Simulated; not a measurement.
# BiW: a trial structure relaxed

The task: take a trial cell of BiW to zero force and stress.

Method: DFT PBE, scalar-relativistic, plane waves, PAW.

**1. The structure to begin with**

It takes space group P6/mmm (No. 191, hexagonal). Conventional cell: a = 3.798 Å, b = 3.798 Å, c = 4.208 Å, α = 90.00°, β = 90.00°, γ = 120.00°. Around Bi (site symmetry 6/mmm) lie 2 W at 2.10 Å. W (site symmetry 6/mmm) is surrounded by 2 Bi at 2.10 Å.

Structure file:

```xyz
2
Lattice="3.7984 0.0000 0.0000 -1.8992 3.2895 0.0000 0.0000 0.0000 4.2085" Properties=species:S:1:pos:R:3 pbc="T T T"
Bi    0.0000    0.0000    0.0000
W     0.0000    0.0000    2.1042
```

Recipe of the guess: random cell by space group and Wyckoff sites (P6/mmm, No. 191). The dimensions are guesses.

**2. The guess as it stands, on a coarse mesh**

input.yaml reads:

```yaml
crystal:
  lattice:
    - [3.79842745, 0.0, 0.0]
    - [-1.89921373, 3.28953467, 0.0]
    - [0.0, 0.0, 4.20849168]
  atoms:
    - { symbol: Bi, position: [0.0, 0.0, 0.0] }
    - { symbol: W, position: [0.0, 0.0, 0.5] }
basis:
  ecutwfc: 420
kpoints:
  mp_grid: { grid: [6, 6, 4] }
hamiltonian:
  xc: pbe
scf:
  occupations: { method: gaussian, width: 0.1 }
  lower_state_search: "off"
output:
  forces: true
  stress: true
  eigenvalues: true
```

Launch:

```console
$ dft run input.yaml --threads 1 --pin off --max-ram 2560MiB --backend cpu --events-out ev --progress --plain --runs-dir out
```

The log of the run, shortened:

```text
[...]
SCF converged after 7 iterations
Free energy (F): -22768.742845 eV
[...]
E sigma→0 (E₀):  -22768.737015 eV
Entropy (-TS):   -0.011661 eV (-5.830 meV/atom)
Fermi energy:    12.724290 eV
[...]
--- Forces (eV/Å), atoms counted from 1 ---
  atom   1  Bi    -0.00000000    -0.00000000     0.00000000
  atom   2  W      0.00000000     0.00000000     0.00000000
[...]
--- Stress (GPa, compression-positive) ---
      -17.714393       0.000000       0.000000
        0.000000     -17.714393      -0.000000
        0.000000      -0.000000     261.694804
  P = ⅓ Tr σ = 75.4220 GPa (754.220 kbar)
--- Band table (eV; the first three rows and the last of 21) ---
  k-point 0: bands = ["-60.8699", "-26.1211", "-25.0800", "-25.0800", "-11.7239", "-10.8469", "-10.8469", "-10.2994", "-10.2994", "-0.4757", "9.8824", "12.7735", "12.7735", "12.9851", "13.1735", "13.1735", "14.8907", "14.8907", "19.2137"]
[...]
```

Wall time 1.4 s (1 thread of Arm Neoverse V1, shared host); peak memory 0.3 GiB.

The probe gives pressure 75.4 GPa, largest force 0.00 eV/Å, gap on this mesh none (metal). A guess like this is first relaxed loosely on the coarse mesh.

**3. Rough relaxation on the coarse mesh**

input.yaml, as its differences from that of step 2:

```diff
@@ -21 +21,6 @@
   eigenvalues: true
+relax:
+  adjacent_minimum: "off"
+  f_tol: 0.04
+  max_steps: 70
+  cell: { stress_tol: 0.4 }
```

Launch:

```console
$ dft run input.yaml --threads 1 --pin off --max-ram 2560MiB --backend cpu --events-out ev --progress --plain --runs-dir out
```

The log of the run:

```text
Warning: RAYON_NUM_THREADS=1 ignored (pool sized by the plan → 1); use --threads N
Engine: dft, aarch64-unknown-linux-gnu
Pseudopotentials: kind: paw
Pseudopotential: Bi, paw, valence charge 15, recommended cutoff 420 eV (normal), Bi.paw
Pseudopotential: W, paw, valence charge 14, recommended cutoff 420 eV (normal), W.paw
Functional definition: PBE
  parameter kappa = 0.804
  parameter beta = 0.06672455060314922
  exchange = pbe_x(kappa = kappa, mu = beta*pi^2/3)
  correlation = pbe_c(beta = beta)
Crystal: 2 atoms, lattice volume = 52.585 Å³
Basis set: ecut = 420 eV, 1011 PW (Γ), exchange–correlation on 54×54×60 points (8 copies of the dense FFT grid, shifted against one another)
Bands: 19, of which v1, the nominal top of the filled ones, is band 15 counted from 1 (14 counted from 0)
Symmetry: 24 space group operations
Space group: P6/mmm (ITA 191), of the structure as read, at distance tolerance 3.7e-5 Å
k-points: 21 of 144
Non-local potential: Bi, projectors of the file, l = 0: 2, l = 1: 2, l = 2: 2, l = 3: 2
Non-local potential: W, projectors of the file, l = 0: 3, l = 1: 2, l = 2: 2, l = 3: 1
PAW form: soft (Blöchl's): semilocal exchange-correlation on the pseudo side does not see the compensation charge
PAW one-centre angular grid: Bi, 590 points (default); XC on 64 Gauss nodes
PAW one-centre angular grid: W, 590 points (default); XC on 64 Gauss nodes
Initial density: superposition of atomic densities (neutral atoms: chi_scale 0, normalization atom), corrected by the library's trained network
Initial wavefunctions: pseudopotential atomic-orbital guess
Functional: x = pbe(κ = 0.804, μ = 0.2195149727645171), c = pbe(β = 0.06672455060314922)
SCF iter   1: F=—  HF=-22768.755659 eV  |F-HF|=—  |Δ(HF+E_count)|=         —  Δρ=2.09e-2  dr2=1.06e-1  ethr=1.77e-3  ⟨swp⟩=6.0  Hψ=1933  notcnv=0
preconditioner: auto → Kerker (q_TF=auto, 2.471 Å⁻¹)  [metal: Δε(μ)=0.087 eV  Ē_g=6.870 eV  σ=0.100 eV  W_gap=0.45  n_scr=20 (ndim 8)  ℏωp=17.0 eV  f_vac=0.000  D(μ)=2.08/eV (n_scr^D=20)]
SCF iter   2: F=—  HF=-22768.744705 eV  |F-HF|=—  |Δ(HF+E_count)|=   1.10e-2  Δρ=1.17e-2  dr2=3.18e-2  ethr=3.65e-4  ⟨swp⟩=1.2  Hψ=579  notcnv=0
SCF iter   3: F=—  HF=-22768.742643 eV  |F-HF|=—  |Δ(HF+E_count)|=   2.06e-3  Δρ=1.87e-3  dr2=2.00e-3  ethr=1.10e-4  ⟨swp⟩=1.1  Hψ=399  notcnv=0
SCF iter   4: F=—  HF=-22768.742830 eV  |F-HF|=—  |Δ(HF+E_count)|=   1.87e-4  Δρ=6.77e-4  dr2=2.93e-4  ethr=6.90e-6  ⟨swp⟩=2.3  Hψ=566  notcnv=0
SCF iter   5: F=—  HF=-22768.742844 eV  |F-HF|=—  |Δ(HF+E_count)|=   1.48e-5  Δρ=1.36e-4  dr2=1.14e-5  ethr=1.01e-6  ⟨swp⟩=2.0  Hψ=498  notcnv=0
SCF iter   6: F=—  HF=-22768.742845 eV  |F-HF|=—  |Δ(HF+E_count)|=   1.13e-6  Δρ=3.51e-5  dr2=6.93e-7  ethr=3.94e-8  ⟨swp⟩=2.5  Hψ=633  notcnv=0
SCF iter   7: F=-22768.742845 eV  HF=-22768.742845 eV  |F-HF|=1.69e-8  |Δ(HF+E_count)|=   3.38e-8  Δρ=7.16e-6  dr2=4.19e-8  ethr=3.45e-10  ⟨swp⟩=6.8  Hψ=1919  notcnv=0
SCF 1 converged in 7 iterations: F = -22768.742845 eV  dr2 = 4.19e-8
relax step   1: F+E_penalty+E_count = -22768.74284544 eV  Δ(F+E_penalty+E_count) = +0.000e0 eV  max|allowed force component| = 1.315e-31 eV/Å  Δτ_max = 0.0000 Å  P = +75.422 GPa  Ω = 52.585 Å³  (7 SCF iters, dr2 threshold 1.00e-7 eV, accepted)
Crystal: 2 atoms, lattice volume = 54.746 Å³
Basis set: ecut = 420 eV, 1083 PW (Γ), exchange–correlation on 54×54×60 points (8 copies of the dense FFT grid, shifted against one another)
Initial density: handed on by an earlier stage of this run
Initial wavefunctions: those handed on with the density
iter 1 solved again at ethr=7.96e-4 eV; its pass at ethr=3.10e-3 eV (dr2=2.31e-1 eV) is discarded
SCF iter   1: F=—  HF=-22772.211429 eV  |F-HF|=—  |Δ(HF+E_count)|=         —  Δρ=1.37e-2  dr2=2.29e-1  ethr=7.96e-4  ⟨swp⟩=1.0  Hψ=2528  notcnv=0
preconditioner: auto → Resta (q_TF=auto, 2.454 Å⁻¹)  ε∞=7.4  [insulator: Δε(μ)=0.127 eV  Ē_g=6.601 eV  σ=0.100 eV  W_gap=0.63  n_scr=20 (ndim 8)  ℏωp=16.6 eV  f_vac=0.000  D(μ)=1.81/eV (n_scr^D=20)  ε∞_Penn≈7.4]
SCF iter   2: F=—  HF=-22772.173048 eV  |F-HF|=—  |Δ(HF+E_count)|=   3.84e-2  Δρ=6.91e-3  dr2=6.03e-2  ethr=7.91e-4  ⟨swp⟩=2.0  Hψ=458  notcnv=0
preconditioner: auto → Kerker (q_TF=auto, 2.454 Å⁻¹)  [metal: Δε(μ)=0.064 eV  Ē_g=6.590 eV  σ=0.100 eV  W_gap=0.35  n_scr=20 (ndim 8)  ℏωp=16.6 eV  f_vac=0.000  D(μ)=2.57/eV (n_scr^D=22)]
SCF iter   3: F=—  HF=-22772.160411 eV  |F-HF|=—  |Δ(HF+E_count)|=   1.26e-2  Δρ=1.10e-3  dr2=5.49e-4  ethr=2.08e-4  ⟨swp⟩=2.0  Hψ=510  notcnv=0
SCF iter   4: F=—  HF=-22772.160480 eV  |F-HF|=—  |Δ(HF+E_count)|=   6.87e-5  Δρ=2.75e-4  dr2=8.93e-5  ethr=1.89e-6  ⟨swp⟩=2.4  Hψ=699  notcnv=0
SCF iter   5: F=—  HF=-22772.160495 eV  |F-HF|=—  |Δ(HF+E_count)|=   1.53e-5  Δρ=8.23e-5  dr2=5.14e-6  ethr=3.08e-7  ⟨swp⟩=2.0  Hψ=489  notcnv=0
SCF iter   6: F=-22772.160495 eV  HF=-22772.160495 eV  |F-HF|=1.32e-9  |Δ(HF+E_count)|=   9.50e-8  Δρ=1.79e-5  dr2=1.95e-7  ethr=6.90e-10  ⟨swp⟩=5.2  Hψ=2090  notcnv=0
SCF 2 converged in 6 iterations: F = -22772.160495 eV  dr2 = 1.95e-7
relax step   2: F+E_penalty+E_count = -22772.16049505 eV  Δ(F+E_penalty+E_count) = -3.418e0 eV  max|allowed force component| = 2.209e-29 eV/Å  Δτ_max = 0.0000 Å  P = +44.321 GPa  Ω = 54.746 Å³  energy of the carried Pulay correction = -1.498e-3 eV  (6 SCF iters, dr2 threshold 2.00e-7 eV, accepted)
Crystal: 2 atoms, lattice volume = 55.887 Å³
Basis set: ecut = 420 eV, 1095 PW (Γ), exchange–correlation on 54×54×60 points (8 copies of the dense FFT grid, shifted against one another)
iter 1 solved again at ethr=5.81e-4 eV; its pass at ethr=3.10e-3 eV (dr2=1.68e-1 eV) is discarded
SCF iter   1: F=—  HF=-22774.434854 eV  |F-HF|=—  |Δ(HF+E_count)|=         —  Δρ=1.18e-2  dr2=1.68e-1  ethr=5.81e-4  ⟨swp⟩=1.0  Hψ=2540  notcnv=0
preconditioner: auto → Resta (q_TF=auto, 2.446 Å⁻¹)  ε∞=7.7  [insulator: Δε(μ)=0.135 eV  Ē_g=6.376 eV  σ=0.100 eV  W_gap=0.66  n_scr=20 (ndim 8)  ℏωp=16.5 eV  f_vac=0.000  D(μ)=1.85/eV (n_scr^D=20)  ε∞_Penn≈7.7]
SCF iter   2: F=—  HF=-22774.406706 eV  |F-HF|=—  |Δ(HF+E_count)|=   2.81e-2  Δρ=5.78e-3  dr2=4.34e-2  ethr=5.81e-4  ⟨swp⟩=1.2  Hψ=404  notcnv=0
preconditioner: auto → Kerker (q_TF=auto, 2.446 Å⁻¹)  [metal: Δε(μ)=0.095 eV  Ē_g=6.364 eV  σ=0.100 eV  W_gap=0.48  n_scr=20 (ndim 8)  ℏωp=16.5 eV  f_vac=0.000  D(μ)=2.56/eV (n_scr^D=22)]
SCF iter   3: F=—  HF=-22774.397553 eV  |F-HF|=—  |Δ(HF+E_count)|=   9.15e-3  Δρ=9.54e-4  dr2=3.78e-4  ethr=1.50e-4  ⟨swp⟩=2.0  Hψ=475  notcnv=0
SCF iter   4: F=—  HF=-22774.397594 eV  |F-HF|=—  |Δ(HF+E_count)|=   4.08e-5  Δρ=1.89e-4  dr2=4.28e-5  ethr=1.30e-6  ⟨swp⟩=2.3  Hψ=653  notcnv=0
SCF iter   5: F=—  HF=-22774.397635 eV  |F-HF|=—  |Δ(HF+E_count)|=   4.11e-5  Δρ=5.82e-5  dr2=2.38e-6  ethr=1.48e-7  ⟨swp⟩=2.2  Hψ=517  notcnv=0
SCF iter   6: F=-22774.397635 eV  HF=-22774.397635 eV  |F-HF|=8.50e-9  |Δ(HF+E_count)|=   1.78e-7  Δρ=1.19e-5  dr2=9.99e-8  ethr=6.90e-10  ⟨swp⟩=7.1  Hψ=1943  notcnv=0
SCF 3 converged in 6 iterations: F = -22774.397635 eV  dr2 = 9.99e-8
relax step   3: F+E_penalty+E_count = -22774.39763527 eV  Δ(F+E_penalty+E_count) = -2.237e0 eV  max|allowed force component| = 1.972e-31 eV/Å  Δτ_max = 0.0000 Å  P = +23.384 GPa  Ω = 55.887 Å³  energy of the carried Pulay correction = -2.568e-3 eV  (6 SCF iters, dr2 threshold 2.00e-7 eV, accepted)
[... from here on, the SCF cycles and remarks between the steps are left out ...]
relax step   4: F+E_penalty+E_count = -22775.83850466 eV  Δ(F+E_penalty+E_count) = -1.441e0 eV  max|allowed force component| = 6.574e-32 eV/Å  Δτ_max = 0.0000 Å  P = +9.744 GPa  Ω = 55.612 Å³  energy of the carried Pulay correction = -3.058e-3 eV  (6 SCF iters, dr2 threshold 2.00e-7 eV, accepted)
relax step   5: F+E_penalty+E_count = -22776.90581343 eV  Δ(F+E_penalty+E_count) = -1.067e0 eV  max|allowed force component| = 3.081e-32 eV/Å  Δτ_max = 0.0000 Å  P = +3.383 GPa  Ω = 52.035 Å³  energy of the carried Pulay correction = -2.103e-3 eV  (6 SCF iters, dr2 threshold 2.00e-7 eV, accepted)
relax step   6: F+E_penalty+E_count = -22777.47977672 eV  Δ(F+E_penalty+E_count) = -5.740e-1 eV  max|allowed force component| = 6.985e-32 eV/Å  Δτ_max = 0.0000 Å  P = +2.763 GPa  Ω = 48.091 Å³  energy of the carried Pulay correction = -7.486e-4 eV  (6 SCF iters, dr2 threshold 2.00e-7 eV, accepted)
relax step   7: F+E_penalty+E_count = -22777.68103027 eV  Δ(F+E_penalty+E_count) = -2.013e-1 eV  max|allowed force component| = 6.574e-32 eV/Å  Δτ_max = 0.0000 Å  P = -2.398 GPa  Ω = 47.890 Å³  energy of the carried Pulay correction = -1.280e-3 eV  (7 SCF iters, dr2 threshold 2.00e-7 eV, accepted)
relax step   8: F+E_penalty+E_count = -22777.78277752 eV  Δ(F+E_penalty+E_count) = -1.017e-1 eV  max|allowed force component| = 8.731e-33 eV/Å  Δτ_max = 0.0000 Å  P = +7.017 GPa  Ω = 43.338 Å³  energy of the carried Pulay correction = +8.138e-4 eV  (7 SCF iters, dr2 threshold 2.00e-7 eV, accepted)
relax step   9: F+E_penalty+E_count = -22777.81997475 eV  Δ(F+E_penalty+E_count) = -3.720e-2 eV  max|allowed force component| = 1.150e-31 eV/Å  Δτ_max = 0.0000 Å  P = +0.842 GPa  Ω = 45.006 Å³  energy of the carried Pulay correction = -2.654e-4 eV  (6 SCF iters, dr2 threshold 2.00e-7 eV, accepted)
relax step  10: F+E_penalty+E_count = -22777.73775902 eV  Δ(F+E_penalty+E_count) = +8.222e-2 eV  max|allowed force component| = 6.574e-32 eV/Å  Δτ_max = 0.0000 Å  P = -0.563 GPa  Ω = 44.449 Å³  energy of the carried Pulay correction = -6.138e-4 eV  (6 SCF iters, dr2 threshold 2.00e-7 eV, rejected (line search))
relax step  11: F+E_penalty+E_count = -22777.82520021 eV  Δ(F+E_penalty+E_count) = -5.225e-3 eV  max|allowed force component| = 2.260e-32 eV/Å  Δτ_max = 0.0000 Å  P = -0.163 GPa  Ω = 45.111 Å³  energy of the carried Pulay correction = -4.494e-4 eV  (7 SCF iters, accepted)
relax step  12: F+E_penalty+E_count = -22777.82552965 eV  Δ(F+E_penalty+E_count) = -3.294e-4 eV  max|allowed force component| = 6.471e-32 eV/Å  Δτ_max = 0.0000 Å  P = +0.017 GPa  Ω = 44.989 Å³  energy of the carried Pulay correction = -4.150e-4 eV  (6 SCF iters, dr2 threshold 2.00e-7 eV, accepted)
relax step  13: F+E_penalty+E_count = -22777.98408620 eV  Δ(F+E_penalty+E_count) = -1.586e-1 eV  max|allowed force component| = 1.438e-32 eV/Å  Δτ_max = 0.0000 Å  P = +4.011 GPa  Ω = 44.989 Å³  stress off target by 1.13e1 GPa  SCF on the basis re-selected at this cell (its energy is not comparable with the rows above)  (6 SCF iters)
relax step  14: F+E_penalty+E_count = -22778.03294458 eV  Δ(F+E_penalty+E_count) = -4.886e-2 eV  max|allowed force component| = 1.150e-31 eV/Å  Δτ_max = 0.0000 Å  P = +1.703 GPa  Ω = 45.763 Å³  energy of the carried Pulay correction = -2.332e-4 eV  (6 SCF iters, dr2 threshold 2.00e-7 eV, accepted)
relax step  15: F+E_penalty+E_count = -22778.04327855 eV  Δ(F+E_penalty+E_count) = -1.033e-2 eV  max|allowed force component| = 6.574e-32 eV/Å  Δτ_max = 0.0000 Å  P = +0.318 GPa  Ω = 46.341 Å³  energy of the carried Pulay correction = -4.039e-4 eV  (6 SCF iters, dr2 threshold 2.00e-7 eV, accepted)
relax step  16: F+E_penalty+E_count = -22778.04391647 eV  Δ(F+E_penalty+E_count) = -6.379e-4 eV  max|allowed force component| = 6.779e-32 eV/Å  Δτ_max = 0.0000 Å  P = -0.068 GPa  Ω = 46.521 Å³  energy of the carried Pulay correction = -4.566e-4 eV  (6 SCF iters, dr2 threshold 2.00e-7 eV, accepted)
iter 1 solved again at ethr=1.91e-8 eV; its pass at ethr=3.10e-3 eV (dr2=5.55e-6 eV) is discarded
SCF iter   1: F=—  HF=-22778.044124 eV  |F-HF|=—  |Δ(HF+E_count)|=         —  Δρ=2.88e-4  dr2=1.13e-6  ethr=1.91e-8  ⟨swp⟩=4.0  Hψ=3062  notcnv=0
preconditioner: auto → Kerker (q_TF=auto, 2.522 Å⁻¹)  [metal: Δε(μ)=0.033 eV  Ē_g=15.720 eV  σ=0.100 eV  W_gap=0.18  n_scr=10 (ndim 8)  ℏωp=24.9 eV  f_vac=0.000  D(μ)=5.73/eV (n_scr^D=80)]
SCF iter   2: F=—  HF=-22778.044290 eV  |F-HF|=—  |Δ(HF+E_count)|=   1.66e-4  Δρ=1.46e-4  dr2=2.93e-7  ethr=3.90e-9  ⟨swp⟩=1.2  Hψ=403  notcnv=0
iter 3 did not close the SCF: its close was put off for the readings that it lacked (scf_convergence_deferred on its scf_iter line)
SCF iter   3: F=-22778.044325 eV  HF=-22778.044325 eV  |F-HF|=5.08e-9  |Δ(HF+E_count)|=   3.47e-5  Δρ=2.98e-6  dr2=1.26e-9  ethr=1.01e-9  ⟨swp⟩=1.2  Hψ=416  notcnv=0
iter 4 did not close the SCF: its close was put off for the readings that it lacked (scf_convergence_deferred on its scf_iter line)
SCF iter   4: F=-22778.044325 eV  HF=-22778.044325 eV  |F-HF|=2.44e-10  |Δ(HF+E_count)|=   4.62e-9  Δρ=6.99e-7  dr2=5.61e-11  ethr=4.36e-12  ⟨swp⟩=2.7  Hψ=724  notcnv=0
iter 5 did not close the SCF: its close was put off for the readings that it lacked (scf_convergence_deferred on its scf_iter line)
SCF iter   5: F=-22778.044325 eV  HF=-22778.044325 eV  |F-HF|=2.18e-11  |Δ(HF+E_count)|=  2.44e-10  Δρ=1.68e-7  dr2=5.15e-12  ethr=1.00e-12  ⟨swp⟩=1.0  Hψ=399  notcnv=0
SCF iter   6: F=-22778.044325 eV  HF=-22778.044325 eV  |F-HF|=3.64e-12  |Δ(HF+E_count)|=  2.18e-11  Δρ=2.28e-8  dr2=5.07e-13  ethr=1.00e-12  ⟨swp⟩=2.1  Hψ=1051  notcnv=0
SCF 17 converged in 6 iterations: F = -22778.044325 eV  dr2 = 5.07e-13
relax step  17: F+E_penalty+E_count = -22778.04432476 eV  Δ(F+E_penalty+E_count) = -4.083e-4 eV  max|allowed force component| = 5.341e-32 eV/Å  Δτ_max = 0.0000 Å  P = -0.073 GPa  Ω = 46.521 Å³  stress off target by 8.31e-2 GPa  SCF on the basis re-selected at this cell (its energy is not comparable with the rows above)  (6 SCF iters)
basis re-selected at this cell: Δ(F+E_penalty+E_count) = -4.083e-4 eV, ΔP = -0.004 GPa vs the last step (what re-selecting the basis moved, of the pressure what is left beyond the Pulay correction that the steps carried, after the strain that the cell walked since its last selection, with what the two solves' SCF thresholds leave and, on support functions, any second-order correction that the steps lacked; it is no measure of the basis error at this ecutwfc). This SCF's stress stands 8.31e-2 GPa from its target on what of the cell is left free (relax.cell.stress_tol is 4.00e-1 GPa) and its largest allowed force component is 5.34e-32 eV/Å (relax.f_tol is 4.00e-2 eV/Å): within both
SCF converged after 6 iterations
Free energy (F): -22778.044325 eV
Harris-Foulkes:  -22778.044325 eV  (|F-HF|=3.64e-12)
Internal energy: -22778.015693 eV  (E = F + TS)
E sigma→0 (E₀):  -22778.030009 eV
Entropy (-TS):   -0.028632 eV (-14.316 meV/atom)
Fermi energy:    15.496597 eV
--- Per-component energies (eV) ---
  E_band       = -203.008018
  E_kinetic    = 748.920080
  E_local      = -2103.750422  (includes V_loc(G=0)·N_el)
  E_nonlocal   = 562.405453
  E_hartree    = 690.288168
  E_xc         = -415.809534
  E_vxc        = -380.064339  (∫ρ·V_xc dr)
  E_paw        = -19225.963888  (= ΣΔE_a)
  E_vpaw       = -411.094623  (= ΣTr[D̂ρ^β])
  E_aug_tail   = -0.000502  (compensation charges beyond the density's cutoff)
  E_ewald      = -3034.105049
  E_smearing   = -0.028632  (= −TS)
  E_closure    = 0.000000  (closes the sum)
  Σ components = -22778.044325   (vs F -22778.044325, Δ=0.00e0)
--- Forces (eV/Å), atoms counted from 1 ---
  atom   1  Bi     0.00000000     0.00000000     0.00000000
  atom   2  W      0.00000000     0.00000000     0.00000000
  max |Σ_I F_I| component: 2.22e-31 eV/Å
--- Stress (GPa, compression-positive) ---
       -0.083090       0.000000       0.000000
       -0.000000      -0.083090      -0.000000
       -0.000000      -0.000000      -0.051642
  P = ⅓ Tr σ = -0.0726 GPa (-0.726 kbar)
--- Band table (eV; the first three rows and the last of 21) ---
  k-point 0: bands = ["-58.5321", "-22.8971", "-22.3901", "-22.3901", "-7.8754", "-7.8754", "-7.8279", "-7.3971", "-7.3971", "0.8746", "10.1032", "10.7351", "15.3101", "15.5308", "15.5308", "17.5095", "17.5095", "23.8030", "23.8030"]
  k-point 1: bands = ["-58.5321", "-22.8987", "-22.3901", "-22.3901", "-7.8754", "-7.8754", "-7.8192", "-7.3966", "-7.3966", "0.9697", "8.8922", "11.5484", "15.5295", "15.5295", "16.3395", "17.4251", "17.4251", "22.2174", "24.1362"]
  k-point 2: bands = ["-58.5321", "-22.9003", "-22.3902", "-22.3902", "-7.8754", "-7.8754", "-7.8105", "-7.3961", "-7.3961", "1.0716", "8.2256", "11.8085", "15.5282", "15.5282", "17.3450", "17.3450", "18.1268", "20.0557", "24.4976"]
  k-point 20: bands = ["-58.4999", "-22.8325", "-22.7022", "-22.7022", "-7.6606", "-7.6606", "-7.5839", "-7.5839", "-7.4205", "6.5081", "11.4944", "11.4944", "12.8208", "14.4306", "14.4306", "15.5700", "15.5700", "19.8731", "21.2243"]
--- Relaxed structure (15 steps of the walk, 14 accepted, 2 SCFs on fresh bases) ---
  F+E_penalty+E_count = -22778.04432476 eV   max|allowed force component| = 5.341e-32 eV/Å   (the final SCF, on the basis selected at the relaxed cell)
  cell:  # Å, volume = 46.5208 Å³
    - [3.0403887313116775, 2.3106525652160164e-9, -9.680943506689989e-27]
    - [-1.5201943676569227, 2.6330538775405263, -1.10316835357948e-17]
    - [-2.4523522698248847e-32, -1.4113469861818154e-17, 5.811102478633483]
  atoms:
    - { symbol: Bi, position: [-1.0890024277161819e-35, -4.8789320674162026e-36, -2.3182538441796384e-69] }
    - { symbol: W, position: [1.925929944387236e-34, 0.0, 0.5] }
```

It took 25 s on 1 thread of Arm Neoverse V1, shared host; peak memory 0.32 GiB.

Relaxation path:

```csv
step,energy from step 1 (eV/cell),largest force component (eV/Å),pressure (GPa),volume (Å³)
1,0.0000,0.0000,75.42,52.59
2,-3.4176,0.0000,44.32,54.75
3,-5.6548,0.0000,23.38,55.89
4,-7.0957,0.0000,9.74,55.61
5,-8.1630,0.0000,3.38,52.04
6,-8.7369,0.0000,2.76,48.09
7,-8.9382,0.0000,-2.40,47.89
8,-9.0399,0.0000,7.02,43.34
9,-9.0771,0.0000,0.84,45.01
10,-8.9949,0.0000,-0.56,44.45
11,-9.0824,0.0000,-0.16,45.11
12,-9.0827,0.0000,0.02,44.99
13,-9.2412,0.0000,4.01,44.99
14,-9.2901,0.0000,1.70,45.76
15,-9.3004,0.0000,0.32,46.34
16,-9.3011,0.0000,-0.07,46.52
17,-9.3015,0.0000,-0.07,46.52
```

Step 1 is the start. Steps 13, 17 each repeat the geometry before them on a plane-wave basis chosen anew, so the energy can jump there without any move. Step 10 was tried and not accepted.

|  | before | after | change |
| --- | --- | --- | --- |
| a (Å) | 3.798 | 3.040 | -20.0 % |
| b (Å) | 3.798 | 3.040 | -20.0 % |
| c (Å) | 4.208 | 5.811 | +38.1 % |
| volume (Å³/atom) | 26.29 | 23.26 | -11.5 % |
| shortest distance (Å) | 2.104 | 2.906 | +38.1 % |
| space group (0.01 Å) | P6/mmm | P6/mmm | same |

Forces and stress were held to the start's 24 operations: a distortion of lower symmetry was not tested.

(Continued in part 2 of 2.)
